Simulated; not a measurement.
**CH6SeSn: harmonic frequencies at the relaxed geometry, by script**

At which frequencies does CH6SeSn vibrate? Aim: harmonic frequencies at the relaxed geometry, for CH6SeSn, run from a script.

All numbers are computed with an electronic-structure code through its Python package. Level of theory: r2SCAN/def2-SVP.

**1. The structure**

Bond lengths: C1–Se2 1.901 Å, Se2–Sn3 2.528 Å, C1–H4 1.095 Å, C1–H5 1.082 Å, C1–H6 1.168 Å, Sn3–H7 1.801 Å, Sn3–H8 1.755 Å, Sn3–H9 1.776 Å. Angles: C1–Se2–Sn3 90.0°, Se2–C1–H4 112.6°, Se2–C1–H5 113.8°, Se2–C1–H6 110.3°, H4–C1–H5 107.4°, H4–C1–H6 105.9°, H5–C1–H6 106.3°, Se2–Sn3–H7 109.9°, Se2–Sn3–H8 110.7°, Se2–Sn3–H9 111.6°, H7–Sn3–H8 106.2°, H7–Sn3–H9 107.9°, H8–Sn3–H9 110.3°.

The script holds or builds the structure itself.

**2. The script**

Input file ch6sesn_freq.py:

```python
"""Vibrations and zero-point energy of CH6SeSn."""

import itertools
import warnings

import dft as az
from ase import Atoms
from ase.data import atomic_numbers, covalent_radii
from ase.thermochemistry import IdealGasThermo
import numpy as np

config = {
    "basis": "def2-SVP",
    "functional": "r2scan",
}

GEOMETRY = """
C    -0.67680    1.02670   -1.01810
Se   -0.54720   -0.84820   -1.30450
Sn    0.63280   -1.10620    0.91610
H    -1.23720    1.27520   -0.11130
H     0.28120    1.52660   -0.95460
H    -1.25340    1.53260   -1.89930
H     2.14920   -0.13500    0.91940
H     1.11840   -2.77350    1.17140
H    -0.37850   -0.54440    2.26360
"""


def main() -> None:
    warnings.simplefilter("ignore", az.DeckWarning)

    system = az.Crystal.molecule()
    for line in GEOMETRY.strip().splitlines():
        symbol, *xyz = line.split()
        system = system.atom(symbol, [float(v) for v in xyz])

    setup = (
        system.calculation()
        .basis(gaussian=config["basis"])
        .functional(config["functional"])
    )
    symbols = [site.symbol for site in system.cartesian_sites]
    start = np.array([site.position_ang for site in system.cartesian_sites], dtype=float)
    def progress(event):
        if event["event"] == "relax_step":
            row = event["data"]
            print(f"step {row['step']:3d}  E = {row['lagrangian_ev']:.6f} eV  largest force component {row['allowed_force_max_ev_ang']:.4f} eV/A")


    rep = setup.relax(force_tolerance=0.003).session().plan().execute(on_event=progress).report
    end = np.array(rep["positions_ang"])

    # pairs closer than 1.2 times the sum of covalent radii, before or after
    radius = [covalent_radii[atomic_numbers[s]] for s in symbols]
    span = lambda where, i, j: np.linalg.norm(where[i] - where[j])
    bonded = [(i, j) for i, j in itertools.combinations(range(len(symbols)), 2) if min(span(start, i, j), span(end, i, j)) < 1.2 * (radius[i] + radius[j])]
    print("pair        before    after (A)")
    for i, j in bonded:
        print(f"{symbols[i]}{i}-{symbols[j]}{j}".ljust(10), f"{span(start, i, j):8.4f} {span(end, i, j):8.4f}")

    # same settings at the minimum
    minimum = az.Crystal.molecule()
    for symbol, place in zip(symbols, end):
        minimum = minimum.atom(symbol, place.tolist())
    vibrating = (
        minimum.calculation()
        .basis(gaussian=config["basis"])
        .functional(config["functional"])
        .phonons(temperatures=(100, 500, 100))
    )
    vib = vibrating.run(threads=1, backend="cpu").report["vibrations"]
    sums = vib["harmonic_sums"]
    modes = [m["omega_inv_cm"] for m in sums["modes_at_gamma"] if m["rigid_motion"] == "no"]
    for number, w in enumerate(modes, start=1):
        print(f"mode {number:2d} {w:9.1f} 1/cm {w / 8065.544 * 1000:8.2f} meV")
    print("imaginary modes:", sum(w < 0 for w in modes), " zero-point energy:", round(sums["zero_point_energy_ev"], 4), "eV")
    # rigid rotor and ideal gas, symmetry number taken as one
    gas = IdealGasThermo(vib_energies=[w / 8065.544 for w in modes if w > 0], geometry="linear" if len(modes) == 3 * len(symbols) - 5 else "nonlinear",
                         atoms=Atoms(symbols, positions=end), symmetrynumber=1, spin=0.0)
    print(f"H(298 K) - E = {gas.get_enthalpy(298.15, verbose=False):.4f} eV")
    print(f"S(298 K, 1 bar) = {96485.33 * gas.get_entropy(298.15, 1e5, verbose=False):.1f} J/(mol K) with symmetry number 1")

    # all hydrogen replaced by deuterium
    heavier = vibrating.phonons(masses={"H": 2.014102}).run(threads=1, backend="cpu").report["vibrations"]["harmonic_sums"]
    print("deuterated (1/cm):", " ".join(f"{m['omega_inv_cm']:.0f}" for m in heavier["modes_at_gamma"] if m["rigid_motion"] == "no"))
    print("zero-point energy falls by", round(sums["zero_point_energy_ev"] - heavier["zero_point_energy_ev"], 4), "eV")


if __name__ == "__main__":
    main()
```

**3. What the engine is handed**

The engine receives this input (first run):

```yaml
crystal:
  periodic: [false, false, false]
  atoms:
    - { symbol: C, position_ang: [-0.6768, 1.0267, -1.0181] }
    - { symbol: Se, position_ang: [-0.5472, -0.8482, -1.3045] }
    - { symbol: Sn, position_ang: [0.6328, -1.1062, 0.9161] }
    - { symbol: H, position_ang: [-1.2372, 1.2752, -0.1113] }
    - { symbol: H, position_ang: [0.2812, 1.5266, -0.9546] }
    - { symbol: H, position_ang: [-1.2534, 1.5326, -1.8993] }
    - { symbol: H, position_ang: [2.1492, -0.135, 0.9194] }
    - { symbol: H, position_ang: [1.1184, -2.7735, 1.1714] }
    - { symbol: H, position_ang: [-0.3785, -0.5444, 2.2636] }
basis:
  gaussian:
    orbitals: def2-SVP
hamiltonian:
  xc: r2scan
relax:
  f_tol: 0.003
```

**4. Launch**

Command:

```
> python ch6sesn_freq.py
```

The program printed:

```text
step   1  E = -72308.050635 eV  largest force component 2.0601 eV/A
step   2  E = -72308.180587 eV  largest force component 0.7660 eV/A
step   3  E = -72308.237984 eV  largest force component 0.5153 eV/A
step   4  E = -72308.295524 eV  largest force component 0.0684 eV/A
step   5  E = -72308.296522 eV  largest force component 0.0364 eV/A
step   6  E = -72308.296697 eV  largest force component 0.0051 eV/A
step   7  E = -72308.296708 eV  largest force component 0.0020 eV/A
pair        before    after (A)
C0-Se1       1.9011   1.9693
C0-H3        1.0946   1.0984
C0-H4        1.0824   1.0984
C0-H5        1.1683   1.0985
Se1-Sn2      2.5279   2.5426
Sn2-H6       1.8008   1.7165
Sn2-H7       1.7552   1.7095
Sn2-H8       1.7760   1.7165
mode  1      63.9 1/cm     7.93 meV
mode  2     124.1 1/cm    15.38 meV
mode  3     131.9 1/cm    16.36 meV
mode  4     243.4 1/cm    30.17 meV
mode  5     439.3 1/cm    54.47 meV
mode  6     444.9 1/cm    55.16 meV
mode  7     589.2 1/cm    73.05 meV
mode  8     677.7 1/cm    84.02 meV
mode  9     706.0 1/cm    87.53 meV
mode 10     725.1 1/cm    89.91 meV
mode 11     908.1 1/cm   112.59 meV
mode 12     917.1 1/cm   113.71 meV
mode 13    1288.0 1/cm   159.69 meV
mode 14    1442.1 1/cm   178.79 meV
mode 15    1447.4 1/cm   179.46 meV
mode 16    1901.0 1/cm   235.69 meV
mode 17    1905.0 1/cm   236.19 meV
mode 18    1939.3 1/cm   240.44 meV
mode 19    3051.6 1/cm   378.36 meV
mode 20    3175.1 1/cm   393.66 meV
mode 21    3176.1 1/cm   393.79 meV
imaginary modes: 0  zero-point energy: 1.5682 eV
H(298 K) - E = 1.7754 eV
S(298 K, 1 bar) = 355.6 J/(mol K) with symmetry number 1
deuterated (1/cm): 47 94 110 241 320 321 484 501 515 550 679 692 978 1043 1048 1347 1355 1378 2185 2356 2358
zero-point energy falls by 0.415 eV
```

Run time: 7.8 min. Hardware: 1 thread of Arm Neoverse V1, shared host; peak memory 0.29 GiB.

**5. Inputs of later runs**

The engine's inputs for the other runs:

Run 2, against run 1:

```diff
@@ -4,9 +4,9 @@
-    - { symbol: C, position_ang: [-0.6768, 1.0267, -1.0181] }
-    - { symbol: Se, position_ang: [-0.5472, -0.8482, -1.3045] }
-    - { symbol: Sn, position_ang: [0.6328, -1.1062, 0.9161] }
-    - { symbol: H, position_ang: [-1.2372, 1.2752, -0.1113] }
-    - { symbol: H, position_ang: [0.2812, 1.5266, -0.9546] }
-    - { symbol: H, position_ang: [-1.2534, 1.5326, -1.8993] }
-    - { symbol: H, position_ang: [2.1492, -0.135, 0.9194] }
-    - { symbol: H, position_ang: [1.1184, -2.7735, 1.1714] }
-    - { symbol: H, position_ang: [-0.3785, -0.5444, 2.2636] }
+    - { symbol: C, position_ang: [-0.7299354961762994, 1.1288397321478105, -1.0619709830400765] }
+    - { symbol: Se, position_ang: [-0.5012347813920451, -0.8220845643423419, -1.2021873422490557] }
+    - { symbol: Sn, position_ang: [0.721470976376093, -1.1498028870820953, 1.0029388732061832] }
+    - { symbol: H, position_ang: [-1.3387812430736714, 1.3927104625499933, -0.1867023493248265] }
+    - { symbol: H, position_ang: [0.2425985107795385, 1.6376311004096358, -1.0204368440907254] }
+    - { symbol: H, position_ang: [-1.2586017704030792, 1.4392369588079608, -1.9734445111282684] }
+    - { symbol: H, position_ang: [2.1653828062732665, -0.22163010431601243, 1.0009172500099763] }
+    - { symbol: H, position_ang: [1.0653224821211615, -2.8199194932382454, 1.124814401311251] }
+    - { symbol: H, position_ang: [-0.27772148450496514, -0.631181204936705, 2.2987715053055426] }
@@ -18,2 +18,5 @@
-relax:
-  f_tol: 0.003
+phonons:
+  temperatures:
+    t_min: 100.0
+    t_max: 500.0
+    t_step: 100.0
```

Run 3, against run 1:

```diff
@@ -4,9 +4,9 @@
-    - { symbol: C, position_ang: [-0.6768, 1.0267, -1.0181] }
-    - { symbol: Se, position_ang: [-0.5472, -0.8482, -1.3045] }
-    - { symbol: Sn, position_ang: [0.6328, -1.1062, 0.9161] }
-    - { symbol: H, position_ang: [-1.2372, 1.2752, -0.1113] }
-    - { symbol: H, position_ang: [0.2812, 1.5266, -0.9546] }
-    - { symbol: H, position_ang: [-1.2534, 1.5326, -1.8993] }
-    - { symbol: H, position_ang: [2.1492, -0.135, 0.9194] }
-    - { symbol: H, position_ang: [1.1184, -2.7735, 1.1714] }
-    - { symbol: H, position_ang: [-0.3785, -0.5444, 2.2636] }
+    - { symbol: C, position_ang: [-0.7299354961762994, 1.1288397321478105, -1.0619709830400765] }
+    - { symbol: Se, position_ang: [-0.5012347813920451, -0.8220845643423419, -1.2021873422490557] }
+    - { symbol: Sn, position_ang: [0.721470976376093, -1.1498028870820953, 1.0029388732061832] }
+    - { symbol: H, position_ang: [-1.3387812430736714, 1.3927104625499933, -0.1867023493248265] }
+    - { symbol: H, position_ang: [0.2425985107795385, 1.6376311004096358, -1.0204368440907254] }
+    - { symbol: H, position_ang: [-1.2586017704030792, 1.4392369588079608, -1.9734445111282684] }
+    - { symbol: H, position_ang: [2.1653828062732665, -0.22163010431601243, 1.0009172500099763] }
+    - { symbol: H, position_ang: [1.0653224821211615, -2.8199194932382454, 1.124814401311251] }
+    - { symbol: H, position_ang: [-0.27772148450496514, -0.631181204936705, 2.2987715053055426] }
@@ -18,2 +18,7 @@
-relax:
-  f_tol: 0.003
+phonons:
+  temperatures:
+    t_min: 100.0
+    t_max: 500.0
+    t_step: 100.0
+  masses:
+    - { species: H, mass: 2.014102 }
```

**6. What each run gave**

The 3 runs, in the order started:

```csv
run,kind of run,energy from run 2 (eV),SCF cycles in all,CPU time (s)
1,relaxation,0.0000,78,54
2,phonons,0.0000,341,210
3,phonons,0.0000,341,210
```

**7. The relaxation of run 1, step by step**

Step by step:

| step | energy from step 1 (eV) | largest force component (eV/Å) |
| --- | --- | --- |
| 1 | 0.0000 | 2.0601 |
| 2 | -0.1300 | 0.7660 |
| 3 | -0.1873 | 0.5153 |
| 4 | -0.2449 | 0.0684 |
| 5 | -0.2459 | 0.0364 |
| 6 | -0.2461 | 0.0051 |
| 7 | -0.2461 | 0.0020 |

Step 1 is the start.

Before: Bond lengths: C1–Se2 1.901 Å, Se2–Sn3 2.528 Å, C1–H4 1.095 Å, C1–H5 1.082 Å, C1–H6 1.168 Å, Sn3–H7 1.801 Å, Sn3–H8 1.755 Å, Sn3–H9 1.776 Å. Angles: C1–Se2–Sn3 90.0°, Se2–C1–H4 112.6°, Se2–C1–H5 113.8°, Se2–C1–H6 110.3°, H4–C1–H5 107.4°, H4–C1–H6 105.9°, H5–C1–H6 106.3°, Se2–Sn3–H7 109.9°, Se2–Sn3–H8 110.7°, Se2–Sn3–H9 111.6°, H7–Sn3–H8 106.2°, H7–Sn3–H9 107.9°, H8–Sn3–H9 110.3°.

After: Bond lengths: C1–Se2 1.969 Å, Se2–Sn3 2.543 Å, C1–H4 1.098 Å, C1–H5 1.098 Å, C1–H6 1.098 Å, Sn3–H7 1.717 Å, Sn3–H8 1.709 Å, Sn3–H9 1.717 Å. Angles: C1–Se2–Sn3 97.0°, Se2–C1–H4 111.0°, Se2–C1–H5 111.0°, Se2–C1–H6 106.1°, H4–C1–H5 110.5°, H4–C1–H6 109.1°, H5–C1–H6 109.1°, Se2–Sn3–H7 109.5°, Se2–Sn3–H8 106.5°, Se2–Sn3–H9 109.6°, H7–Sn3–H8 111.0°, H7–Sn3–H9 109.1°, H8–Sn3–H9 111.0°.

**8. Vibrations**

Frequencies (cm⁻¹; negative: imaginary): 64, 124, 132, 243, 439, 445, 589, 678, 706, 725, 908, 917, 1288, 1442, 1447, 1901, 1905, 1939, 3052, 3175, 3176.

**9. What came out**

| quantity | value |
| --- | --- |
| runs compared | 3 |
| highest frequency | 3176 cm⁻¹ |
| imaginary modes | 0 |
| zero-point energy | 1.568 eV |

In words: Run 1: The relaxation took 6 moves; the largest shift is 0.173 Å, of atom 4 (H). All frequencies are real, so the geometry is a minimum. The values are harmonic; measured fundamentals also hold anharmonic shifts, mostly downward for stretches. Notes:
- The frequencies are harmonic and unscaled, in a modest basis.
- def2 sets replace the cores of elements past krypton by effective core potentials.
- The entropy takes a symmetry number of 1; a symmetric molecule's is lower by R ln(sigma).
